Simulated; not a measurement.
# CoNiGe: from a guess to a relaxed structure, part 2 of 2

The task: take a trial cell of CoNiGe to zero force and stress.

DFT PBE, scalar-relativistic, plane waves, PAW.

## 4. Full relaxation

The end of the coarse run is made exact in the group found at a tolerance of 0.06 Å and reduced to its primitive cell.

The input, input.yaml:

```yaml
crystal:
  lattice:
    - [-2.2715223113, 2.295859945, 2.3098213631]
    - [2.2715223113, -2.295859945, 2.3098213631]
    - [2.2715223113, 2.295859945, -2.3098213631]
  atoms:
    - { symbol: Co, position: [0.5, 0.5, 0.0], spin: 1.59 }
    - { symbol: Ni, position: [0.0, 0.0, 0.0], spin: 0.46 }
    - { symbol: Ge, position: [0.0, 0.5, 0.5] }
basis:
  ecutwfc: 420
kpoints:
  mp_grid: { grid: [14, 14, 14] }
hamiltonian:
  xc: pbe
scf:
  occupations: { method: gaussian, width: 0.1 }
output:
  forces: true
  stress: true
  eigenvalues: true
  populations: true
magnetization:
  spin_polarized: true
relax:
  adjacent_minimum: "off"
  f_tol: 0.01
  max_steps: 80
  cell: { stress_tol: 0.05 }
```

Run with:

```console
$ dft run input.yaml --threads 4 --pin off --max-ram 8192MiB --backend cpu --events-out ev --progress --plain --runs-dir out
```

Output, cut to the lines that bear on the results:

```text
Warning: RAYON_NUM_THREADS=4 ignored (pool sized by the plan → 4); use --threads N
[...]
Pseudopotentials: kind: paw
Pseudopotential: Co, paw, valence charge 17, recommended cutoff 420 eV (normal), Co.paw
Pseudopotential: Ni, paw, valence charge 18, recommended cutoff 420 eV (normal), Ni.paw
Pseudopotential: Ge, paw, valence charge 14, recommended cutoff 420 eV (normal), Ge.paw
Functional definition: PBE
[...]
Crystal: 3 atoms, lattice volume = 48.184 Å³
Basis set: ecut = 420 eV, 951 PW (Γ), exchange–correlation on 54×54×54 points (8 copies of the dense FFT grid, shifted against one another)
Bands: 31, of which v1, the nominal top of the filled ones, is band 25 counted from 1 (24 counted from 0)
Symmetry: 8 space group operations
Space group: Immm (ITA 71), of the structure as read, at distance tolerance 3.6e-5 Å
Magnetic group: BNS 71.533 (UNI 631), of the structure as read, at distance tolerance 3.6e-5 Å
[...]
  P = ⅓ Tr σ = -0.0159 GPa (-0.159 kbar)
--- Band table (eV; the first three rows and the last of 856) ---
[...]
--- Relaxed structure (3 steps of the walk, 3 accepted, 1 SCFs on fresh bases) ---
  F+E_penalty+E_count = -15258.95649685 eV   max|allowed force component| = 8.083e-28 eV/Å   (the final SCF, on the basis selected at the relaxed cell)
  cell:  # Å, volume = 48.3341 Å³
    - [-2.2709368933284666, 2.2977537621285853, 2.3157135974841205]
    - [2.2709368933284666, -2.2977537621285853, 2.3157135974841205]
    - [2.2709368933284666, 2.2977537621285853, -2.3157135974841205]
  atoms:
    - { symbol: Co, position: [0.5000000000000001, 0.5000000000000001, -6.473970481403603e-20] }
    - { symbol: Ni, position: [-3.3643418512366723e-37, -3.4299673933024007e-37, -1.4029310176084606e-38] }
    - { symbol: Ge, position: [-6.243520587622453e-20, 0.5, 0.5] }
--- Löwdin populations: 3 sites ---
  site symbol       q [e]    m [muB]
     0     Co     16.5335     1.5473
     1     Ni     17.5842     0.4448
     2     Ge     14.5846    -0.0350
  spilling = 0.006075 (of n_electrons = 49.000000)
```

Run time: 3.4 min. Hardware: 4 threads of Arm Neoverse N1, shared host; peak memory 1.2 GiB.

The steps of the relaxation:

| step | E - E(step 1) (eV/cell) | largest force component (eV/Å) | pressure (GPa) | volume (Å³) |
| --- | --- | --- | --- | --- |
| 1 | 0.0000 | 0.0000 | 0.26 | 48.18 |
| 2 | -0.0001 | 0.0000 | 0.12 | 48.26 |
| 3 | -0.0002 | 0.0000 | -0.02 | 48.33 |
| 4 | -0.0002 | 0.0000 | -0.02 | 48.33 |

Step 1 is the start. Step 4 repeats the geometry before it on a plane-wave basis chosen anew for that cell, so its energy need not be comparable with the rows above.

Lengths and angles in the start's conventional setting:

|  | before | after | change |
| --- | --- | --- | --- |
| a (Å) | 4.543 | 4.542 | 0.0 % |
| b (Å) | 4.592 | 4.596 | +0.1 % |
| c (Å) | 4.620 | 4.631 | +0.3 % |
| volume (Å³/atom) | 16.06 | 16.11 | +0.3 % |
| shortest distance (Å) | 2.272 | 2.271 | 0.0 % |
| space group (0.01 Å) | Immm | Immm | same |

The run keeps the 8 symmetry operations of the start, so it could not have lowered the symmetry.

Per atom:

```tsv
atom	moment in the atom's sphere (μB)	Löwdin electrons
Co1	1.49	16.53
Ni2	0.44	17.58
Ge3	-0.01	14.58
```

The Löwdin counts miss 0.30 of the 49 electrons, which the atomic orbitals do not span, so they are no charges.

## 5. Summary of results

The summary covers parts 1 to 2. Changes of volume or cell count from the first structure of part 1.

| quantity | value |
| --- | --- |
| symmetry at the end (tolerance 0.05 Å) | space group Immm (No. 71) |
| conventional cell | a = 4.542 Å, b = 4.596 Å, c = 4.631 Å, α = 90.00°, β = 90.00°, γ = 90.00° |
| volume | 16.11 Å³/atom |
| energy over the elements | +0.64 eV/atom |
| gap on the mesh | none (metal) |
| total moment | 1.93 μB/cell |

In words: The space group Immm (No. 71) is kept, and the volume per atom grows by 19.4 % from the first guess. With a positive formation energy it can't be a ground state. No finished test with a distortion of lower symmetry is shown, so the end may be a saddle point. Other magnetic orders were not searched.
